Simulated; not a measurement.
# RaS (CsCl type): from the first guess to the electronic structure

Task: find the zero-pressure cell of RaS (CsCl type) and describe its electrons. The start comes from a prototype table, not from a measured structure.

Method: DFT r²SCAN, scalar-relativistic, plane waves, PAW (the target; the first runs use scalar-relativistic PBE).

**1. The system as given**

Symmetry: Pm-3m, No. 221, cubic system. Conventional cell: a = 4.091 Å, b = 4.091 Å, c = 4.091 Å, α = 90.00°, β = 90.00°, γ = 90.00°. Ra (site symmetry m-3m) has 8 S at 3.54 Å as nearest neighbours. S (site symmetry m-3m) has 8 Ra at 3.54 Å as nearest neighbours.

Coordinates:

```cif
data_structure
_symmetry_space_group_name_H-M 'P 1'
_symmetry_Int_Tables_number 1
_cell_length_a 4.0910
_cell_length_b 4.0910
_cell_length_c 4.0910
_cell_angle_alpha 90.000
_cell_angle_beta 90.000
_cell_angle_gamma 90.000
_cell_volume 68.47
loop_
_atom_site_label
_atom_site_type_symbol
_atom_site_fract_x
_atom_site_fract_y
_atom_site_fract_z
_atom_site_occupancy
Ra1 Ra 0.00000 0.00000 0.00000 1
S1 S 0.50000 0.50000 0.50000 1
```

**2. At the starting volume (PBE, 6×6×6 mesh)**

The input, input.yaml:

```yaml
crystal:
  lattice:
    - [4.0910480872, 0.0, 0.0]
    - [0.0, 4.0910480872, 0.0]
    - [0.0, 0.0, 4.0910480872]
  atoms:
    - { symbol: Ra, position: [0.0, 0.0, 0.0] }
    - { symbol: S, position: [0.5, 0.5, 0.5] }
basis:
  ecutwfc: 600
  ecutrho_ratio: 5
kpoints:
  mp_grid: { grid: [6, 6, 6] }
hamiltonian:
  xc: pbe
scf:
  occupations: { method: gaussian, width: 0.05 }
output:
  forces: true
  stress: true
  eigenvalues: true
```

The program printed, shortened:

```text
Warning: RAYON_NUM_THREADS=2 ignored (pool sized by the plan → 2); use --threads N
[...]
Pseudopotentials: kind: paw
Pseudopotential: Ra, paw, valence charge 20, recommended cutoff 540 eV (normal), Ra.paw
Pseudopotential: S, paw, valence charge 6, recommended cutoff 420 eV (normal), S.paw
Functional definition: PBE
[...]
Crystal: 2 atoms, lattice volume = 68.471 Å³
Basis set: ecut = 600 eV, 2301 PW (Γ), exchange–correlation on 80×80×80 points (8 copies of the dense FFT grid, shifted against one another)
Bands: 17, of which v1, the nominal top of the filled ones, is band 13 counted from 1 (12 counted from 0)
Symmetry: 48 space group operations
Space group: Pm-3m (ITA 221), of the structure as read, at distance tolerance 4.1e-5 Å
k-points: 20 of 216
[...]
SCF iter   1: F=—  HF=-16263.857640 eV  |F-HF|=—  |Δ(HF+E_count)|=         —  Δρ=2.42e-2  dr2=5.91e-1  ethr=3.10e-3  ⟨swp⟩=7.7  Hψ=2184  notcnv=0
[...]
SCF iter   7: F=-16263.724803 eV  HF=-16263.724803 eV  |F-HF|=4.69e-9  |Δ(HF+E_count)|=   3.53e-7  Δρ=3.55e-6  dr2=5.07e-9  ethr=3.85e-10  ⟨swp⟩=8.3  Hψ=2078  notcnv=0
[...]
SCF converged after 7 iterations
Free energy (F): -16263.724803 eV
[...]
E sigma→0 (E₀):  -16263.724803 eV
Fermi energy:    9.171568 eV
[...]
--- Forces (eV/Å), atoms counted from 1 ---
  atom   1  Ra     0.00000000    -0.00000000    -0.00000000
  atom   2  S      0.00000000    -0.00000000     0.00000000
[...]
--- Stress (GPa, compression-positive) ---
       -3.575172      -0.000000       0.000000
        0.000000      -3.575172      -0.000000
        0.000000       0.000000      -3.575172
  P = ⅓ Tr σ = -3.5752 GPa (-35.752 kbar)
--- Band table (eV; the first three rows and the last of 20) ---
  k-point 0: bands = ["-54.9498", "-54.9498", "-54.9405", "-54.9405", "-54.9405", "-20.9509", "-2.4286", "-2.3470", "-2.3470", "-2.3470", "8.1178", "8.1178", "8.1178", "10.1989", "10.1989", "10.4875", "15.2771"]
[...]
```

Wall time 8.8 s (2 threads of an x86-64 CPU, shared host); peak memory 0.47 GiB.

This gives: volume 34.235 Å³/atom, pressure -3.58 GPa, mesh gap 2.06 eV.

**3. Stepping to 33.419 Å³/atom (PBE, 6×6×6 mesh)**

Edit input.yaml of step 2 so:

```diff
@@ -2,5 +2,5 @@
   lattice:
-    - [4.0910480872, 0.0, 0.0]
-    - [0.0, 4.0910480872, 0.0]
-    - [0.0, 0.0, 4.0910480872]
+    - [4.0582837173, 0.0, 0.0]
+    - [0.0, 4.0582837173, 0.0]
+    - [0.0, 0.0, 4.0582837173]
   atoms:
```

The program printed, shortened:

```text
Warning: RAYON_NUM_THREADS=2 ignored (pool sized by the plan → 2); use --threads N
[...]
Pseudopotentials: kind: paw
Pseudopotential: Ra, paw, valence charge 20, recommended cutoff 540 eV (normal), Ra.paw
Pseudopotential: S, paw, valence charge 6, recommended cutoff 420 eV (normal), S.paw
Functional definition: PBE
[...]
Crystal: 2 atoms, lattice volume = 66.839 Å³
Basis set: ecut = 600 eV, 2205 PW (Γ), exchange–correlation on 80×80×80 points (8 copies of the dense FFT grid, shifted against one another)
Bands: 17, of which v1, the nominal top of the filled ones, is band 13 counted from 1 (12 counted from 0)
Symmetry: 48 space group operations
Space group: Pm-3m (ITA 221), of the structure as read, at distance tolerance 4.1e-5 Å
k-points: 20 of 216
[...]
SCF iter   1: F=—  HF=-16263.890179 eV  |F-HF|=—  |Δ(HF+E_count)|=         —  Δρ=2.43e-2  dr2=5.82e-1  ethr=3.10e-3  ⟨swp⟩=7.7  Hψ=2182  notcnv=0
[...]
SCF iter   7: F=-16263.758012 eV  HF=-16263.758012 eV  |F-HF|=3.85e-9  |Δ(HF+E_count)|=   2.99e-7  Δρ=3.41e-6  dr2=4.44e-9  ethr=3.85e-10  ⟨swp⟩=8.1  Hψ=2089  notcnv=0
[...]
SCF converged after 7 iterations
Free energy (F): -16263.758012 eV
[...]
E sigma→0 (E₀):  -16263.758012 eV
Fermi energy:    9.435542 eV
[...]
--- Forces (eV/Å), atoms counted from 1 ---
  atom   1  Ra    -0.00000000     0.00000000     0.00000000
  atom   2  S      0.00000000     0.00000000    -0.00000000
[...]
--- Stress (GPa, compression-positive) ---
       -2.929887       0.000000       0.000000
       -0.000000      -2.929887      -0.000000
        0.000000      -0.000000      -2.929887
  P = ⅓ Tr σ = -2.9299 GPa (-29.299 kbar)
--- Band table (eV; the first three rows and the last of 20) ---
  k-point 0: bands = ["-54.5921", "-54.5921", "-54.5825", "-54.5825", "-54.5825", "-20.6078", "-2.1991", "-1.9931", "-1.9931", "-1.9931", "8.4034", "8.4034", "8.4034", "10.4566", "10.4566", "10.9039", "15.6628"]
[...]
```

It took 7.8 s on 2 threads of an x86-64 CPU, shared host; peak memory 0.48 GiB.

This gives: volume 33.419 Å³/atom, pressure -2.93 GPa, gap on the mesh 2.04 eV.

**4. Next volume: 31.748 Å³/atom (PBE, 6×6×6 mesh)**

Edit input.yaml of step 3 so:

```diff
@@ -2,5 +2,5 @@
   lattice:
-    - [4.0582837173, 0.0, 0.0]
-    - [0.0, 4.0582837173, 0.0]
-    - [0.0, 0.0, 4.0582837173]
+    - [3.9894859568, 0.0, 0.0]
+    - [0.0, 3.9894859568, 0.0]
+    - [0.0, 0.0, 3.9894859568]
   atoms:
```

The program printed, shortened:

```text
Warning: RAYON_NUM_THREADS=2 ignored (pool sized by the plan → 2); use --threads N
[...]
Pseudopotentials: kind: paw
Pseudopotential: Ra, paw, valence charge 20, recommended cutoff 540 eV (normal), Ra.paw
Pseudopotential: S, paw, valence charge 6, recommended cutoff 420 eV (normal), S.paw
Functional definition: PBE
[...]
Crystal: 2 atoms, lattice volume = 63.497 Å³
Basis set: ecut = 600 eV, 2103 PW (Γ), exchange–correlation on 72×72×72 points (8 copies of the dense FFT grid, shifted against one another)
Bands: 17, of which v1, the nominal top of the filled ones, is band 13 counted from 1 (12 counted from 0)
Symmetry: 48 space group operations
Space group: Pm-3m (ITA 221), of the structure as read, at distance tolerance 4.0e-5 Å
k-points: 20 of 216
[...]
SCF iter   1: F=—  HF=-16263.932300 eV  |F-HF|=—  |Δ(HF+E_count)|=         —  Δρ=2.45e-2  dr2=5.57e-1  ethr=3.10e-3  ⟨swp⟩=7.5  Hψ=2176  notcnv=0
[...]
SCF iter   7: F=-16263.802759 eV  HF=-16263.802759 eV  |F-HF|=4.83e-9  |Δ(HF+E_count)|=   2.59e-7  Δρ=2.61e-6  dr2=2.68e-9  ethr=3.85e-10  ⟨swp⟩=7.5  Hψ=2043  notcnv=0
[...]
SCF converged after 7 iterations
Free energy (F): -16263.802759 eV
[...]
E sigma→0 (E₀):  -16263.802759 eV
Fermi energy:    10.029575 eV
[...]
--- Forces (eV/Å), atoms counted from 1 ---
  atom   1  Ra    -0.00000000     0.00000000    -0.00000000
  atom   2  S      0.00000000    -0.00000000    -0.00000000
[...]
--- Stress (GPa, compression-positive) ---
       -1.279767       0.000000       0.000000
        0.000000      -1.279767       0.000000
        0.000000       0.000000      -1.279767
  P = ⅓ Tr σ = -1.2798 GPa (-12.798 kbar)
--- Band table (eV; the first three rows and the last of 20) ---
  k-point 0: bands = ["-53.8095", "-53.8095", "-53.7992", "-53.7992", "-53.7992", "-19.8604", "-1.6926", "-1.2203", "-1.2203", "-1.2203", "9.0385", "9.0385", "9.0385", "11.0201", "11.0201", "11.8332", "16.5055"]
[...]
```

Wall time 7.6 s (2 threads of an x86-64 CPU, shared host); peak memory 0.46 GiB.

Read off: volume 31.748 Å³/atom, pressure -1.28 GPa, mesh gap 1.98 eV.

**5. Next volume: 30.719 Å³/atom (PBE, 6×6×6 mesh)**

Edit input.yaml of step 4 so:

```diff
@@ -2,5 +2,5 @@
   lattice:
-    - [3.9894859568, 0.0, 0.0]
-    - [0.0, 3.9894859568, 0.0]
-    - [0.0, 0.0, 3.9894859568]
+    - [3.9459016296, 0.0, 0.0]
+    - [0.0, 3.9459016296, 0.0]
+    - [0.0, 0.0, 3.9459016296]
   atoms:
```

The program printed, shortened:

```text
Warning: RAYON_NUM_THREADS=2 ignored (pool sized by the plan → 2); use --threads N
[...]
Pseudopotentials: kind: paw
Pseudopotential: Ra, paw, valence charge 20, recommended cutoff 540 eV (normal), Ra.paw
Pseudopotential: S, paw, valence charge 6, recommended cutoff 420 eV (normal), S.paw
Functional definition: PBE
[...]
Crystal: 2 atoms, lattice volume = 61.438 Å³
Basis set: ecut = 600 eV, 2103 PW (Γ), exchange–correlation on 72×72×72 points (8 copies of the dense FFT grid, shifted against one another)
Bands: 17, of which v1, the nominal top of the filled ones, is band 13 counted from 1 (12 counted from 0)
Symmetry: 48 space group operations
Space group: Pm-3m (ITA 221), of the structure as read, at distance tolerance 3.9e-5 Å
k-points: 20 of 216
[...]
SCF iter   1: F=—  HF=-16263.938323 eV  |F-HF|=—  |Δ(HF+E_count)|=         —  Δρ=2.46e-2  dr2=5.39e-1  ethr=3.10e-3  ⟨swp⟩=7.5  Hψ=2169  notcnv=0
[...]
SCF iter   7: F=-16263.811190 eV  HF=-16263.811190 eV  |F-HF|=3.01e-9  |Δ(HF+E_count)|=   2.33e-7  Δρ=2.97e-6  dr2=3.68e-9  ethr=3.85e-10  ⟨swp⟩=7.6  Hψ=2041  notcnv=0
[...]
SCF converged after 7 iterations
Free energy (F): -16263.811190 eV
[...]
E sigma→0 (E₀):  -16263.811190 eV
Fermi energy:    10.430958 eV
[...]
--- Forces (eV/Å), atoms counted from 1 ---
  atom   1  Ra     0.00000000    -0.00000000    -0.00000000
  atom   2  S      0.00000000     0.00000000     0.00000000
[...]
--- Stress (GPa, compression-positive) ---
        0.005919       0.000000       0.000000
        0.000000       0.005919       0.000000
        0.000000       0.000000       0.005919
  P = ⅓ Tr σ = 0.0059 GPa (0.059 kbar)
--- Band table (eV; the first three rows and the last of 20) ---
  k-point 0: bands = ["-53.2905", "-53.2905", "-53.2798", "-53.2798", "-53.2798", "-19.3673", "-1.3532", "-0.7089", "-0.7089", "-0.7089", "9.4675", "9.4675", "9.4675", "11.3939", "11.3939", "12.4631", "17.0636"]
[...]
```

Wall time 5.9 s (2 threads of an x86-64 CPU, shared host); peak memory 0.45 GiB.

Result: volume 30.719 Å³/atom, pressure 0.01 GPa, mesh gap 1.93 eV.

**6. First run at r²SCAN**

Edit input.yaml of step 5 so:

```diff
@@ -14,3 +14,3 @@
 hamiltonian:
-  xc: pbe
+  xc: r2scan
 scf:
```

The program printed, shortened:

```text
Warning: RAYON_NUM_THREADS=2 ignored (pool sized by the plan → 2); use --threads N
[...]
Pseudopotentials: kind: paw
Pseudopotential: Ra, paw, valence charge 20, recommended cutoff 540 eV (normal), Ra.paw
Pseudopotential: S, paw, valence charge 6, recommended cutoff 500 eV (meta_gga), S.paw
Functional definition: r2SCAN
[...]
Crystal: 2 atoms, lattice volume = 61.438 Å³
Basis set: ecut = 600 eV, 2103 PW (Γ), exchange–correlation on 144×144×144 points (64 copies of the dense FFT grid, shifted against one another)
Bands: 17, of which v1, the nominal top of the filled ones, is band 13 counted from 1 (12 counted from 0)
Symmetry: 48 space group operations
Space group: Pm-3m (ITA 221), of the structure as read, at distance tolerance 3.9e-5 Å
k-points: 20 of 216
[...]
SCF iter   1: F=—  HF=-16277.338598 eV  |F-HF|=—  |Δ(HF+E_count)|=         —  Δρ=2.35e-2  dr2=3.97e-1  dr2_τ=2.87e-3  ethr=1.51e-3  ⟨swp⟩=1.0  Hψ=2743  notcnv=0
[...]
SCF iter   6: F=-16277.466564 eV  HF=-16277.466564 eV  |F-HF|=8.12e-8  |Δ(HF+E_count)|=   3.70e-6  Δρ=1.24e-5  dr2=7.85e-8  dr2_τ=4.82e-9  ethr=3.85e-10  ⟨swp⟩=6.5  Hψ=2308  notcnv=0
[...]
SCF converged after 6 iterations
Free energy (F): -16277.466564 eV
[...]
E sigma→0 (E₀):  -16277.466564 eV
Fermi energy:    10.459669 eV
[...]
--- Forces (eV/Å), atoms counted from 1 ---
  atom   1  Ra    -0.00000000     0.00000000    -0.00000000
  atom   2  S      0.00000000    -0.00000000    -0.00000000
[...]
--- Stress (GPa, compression-positive) ---
       -0.196506       0.000000       0.000000
       -0.000000      -0.196506       0.000000
        0.000000       0.000000      -0.196506
  P = ⅓ Tr σ = -0.1965 GPa (-1.965 kbar)
--- Band table (eV; the first three rows and the last of 20) ---
  k-point 0: bands = ["-54.7242", "-54.7242", "-54.7114", "-54.7114", "-54.7114", "-20.3079", "-1.9756", "-1.2480", "-1.2480", "-1.2480", "9.2955", "9.2955", "9.2955", "11.6234", "11.6234", "13.1038", "17.4449"]
[...]
```

Wall time 11 s (2 threads of an x86-64 CPU, shared host); peak memory 0.63 GiB.

In short: volume 30.719 Å³/atom, pressure -0.20 GPa, gap on the mesh 2.33 eV.

**7. Stepping to 30.596 Å³/atom**

Edit input.yaml of step 6 so:

```diff
@@ -2,5 +2,5 @@
   lattice:
-    - [3.9459016296, 0.0, 0.0]
-    - [0.0, 3.9459016296, 0.0]
-    - [0.0, 0.0, 3.9459016296]
+    - [3.9406333969, 0.0, 0.0]
+    - [0.0, 3.9406333969, 0.0]
+    - [0.0, 0.0, 3.9406333969]
   atoms:
```

The program printed, shortened:

```text
Warning: RAYON_NUM_THREADS=2 ignored (pool sized by the plan → 2); use --threads N
[...]
Pseudopotentials: kind: paw
Pseudopotential: Ra, paw, valence charge 20, recommended cutoff 540 eV (normal), Ra.paw
Pseudopotential: S, paw, valence charge 6, recommended cutoff 500 eV (meta_gga), S.paw
Functional definition: r2SCAN
[...]
Crystal: 2 atoms, lattice volume = 61.192 Å³
Basis set: ecut = 600 eV, 2007 PW (Γ), exchange–correlation on 144×144×144 points (64 copies of the dense FFT grid, shifted against one another)
Bands: 17, of which v1, the nominal top of the filled ones, is band 13 counted from 1 (12 counted from 0)
Symmetry: 48 space group operations
Space group: Pm-3m (ITA 221), of the structure as read, at distance tolerance 3.9e-5 Å
k-points: 20 of 216
[...]
SCF iter   1: F=—  HF=-16277.337685 eV  |F-HF|=—  |Δ(HF+E_count)|=         —  Δρ=2.35e-2  dr2=3.95e-1  dr2_τ=2.90e-3  ethr=1.50e-3  ⟨swp⟩=1.0  Hψ=2753  notcnv=0
[...]
SCF iter   6: F=-16277.466733 eV  HF=-16277.466732 eV  |F-HF|=7.97e-8  |Δ(HF+E_count)|=   3.65e-6  Δρ=1.24e-5  dr2=7.66e-8  dr2_τ=4.72e-9  ethr=3.85e-10  ⟨swp⟩=6.5  Hψ=2316  notcnv=0
[...]
SCF converged after 6 iterations
Free energy (F): -16277.466733 eV
[...]
E sigma→0 (E₀):  -16277.466733 eV
Fermi energy:    10.509769 eV
[...]
--- Forces (eV/Å), atoms counted from 1 ---
  atom   1  Ra    -0.00000000     0.00000000    -0.00000000
  atom   2  S      0.00000000    -0.00000000    -0.00000000
[...]
--- Stress (GPa, compression-positive) ---
       -0.014593       0.000000       0.000000
        0.000000      -0.014593       0.000000
        0.000000       0.000000      -0.014593
  P = ⅓ Tr σ = -0.0146 GPa (-0.146 kbar)
--- Band table (eV; the first three rows and the last of 20) ---
  k-point 0: bands = ["-54.6595", "-54.6595", "-54.6466", "-54.6466", "-54.6466", "-20.2467", "-1.9336", "-1.1845", "-1.1845", "-1.1845", "9.3490", "9.3490", "9.3490", "11.6701", "11.6701", "13.1852", "17.5137"]
[...]
```

Wall time 9.2 s (2 threads of an x86-64 CPU, shared host); peak memory 0.63 GiB.

Read off: volume 30.596 Å³/atom, pressure -0.01 GPa, mesh gap 2.32 eV.

**8. The volume search in one table**

| step | level | mesh | relaxed | volume (Å³/atom) | pressure (GPa) |
| --- | --- | --- | --- | --- | --- |
| 2 | PBE | 6×6×6 | nothing | 34.235 | -3.58 |
| 3 | PBE | 6×6×6 | nothing | 33.419 | -2.93 |
| 4 | PBE | 6×6×6 | nothing | 31.748 | -1.28 |
| 5 | PBE | 6×6×6 | nothing | 30.719 | 0.01 |
| 6 | r²SCAN | 6×6×6 | nothing | 30.719 | -0.20 |
| 7 | r²SCAN | 6×6×6 | nothing | 30.596 | -0.01 |

The cell before and after:

| cell as typed | before | after | change |
| --- | --- | --- | --- |
| a (Å) | 4.091 | 3.941 | -3.7 % |
| b (Å) | 4.091 | 3.941 | -3.7 % |
| c (Å) | 4.091 | 3.941 | -3.7 % |
| volume (Å³/atom) | 34.235 | 30.596 | -10.6 % |
| shortest distance (Å) | 3.543 | 3.413 | -3.7 % |
| space group | Pm-3m | Pm-3m | same |

[end of part 1 of 2]
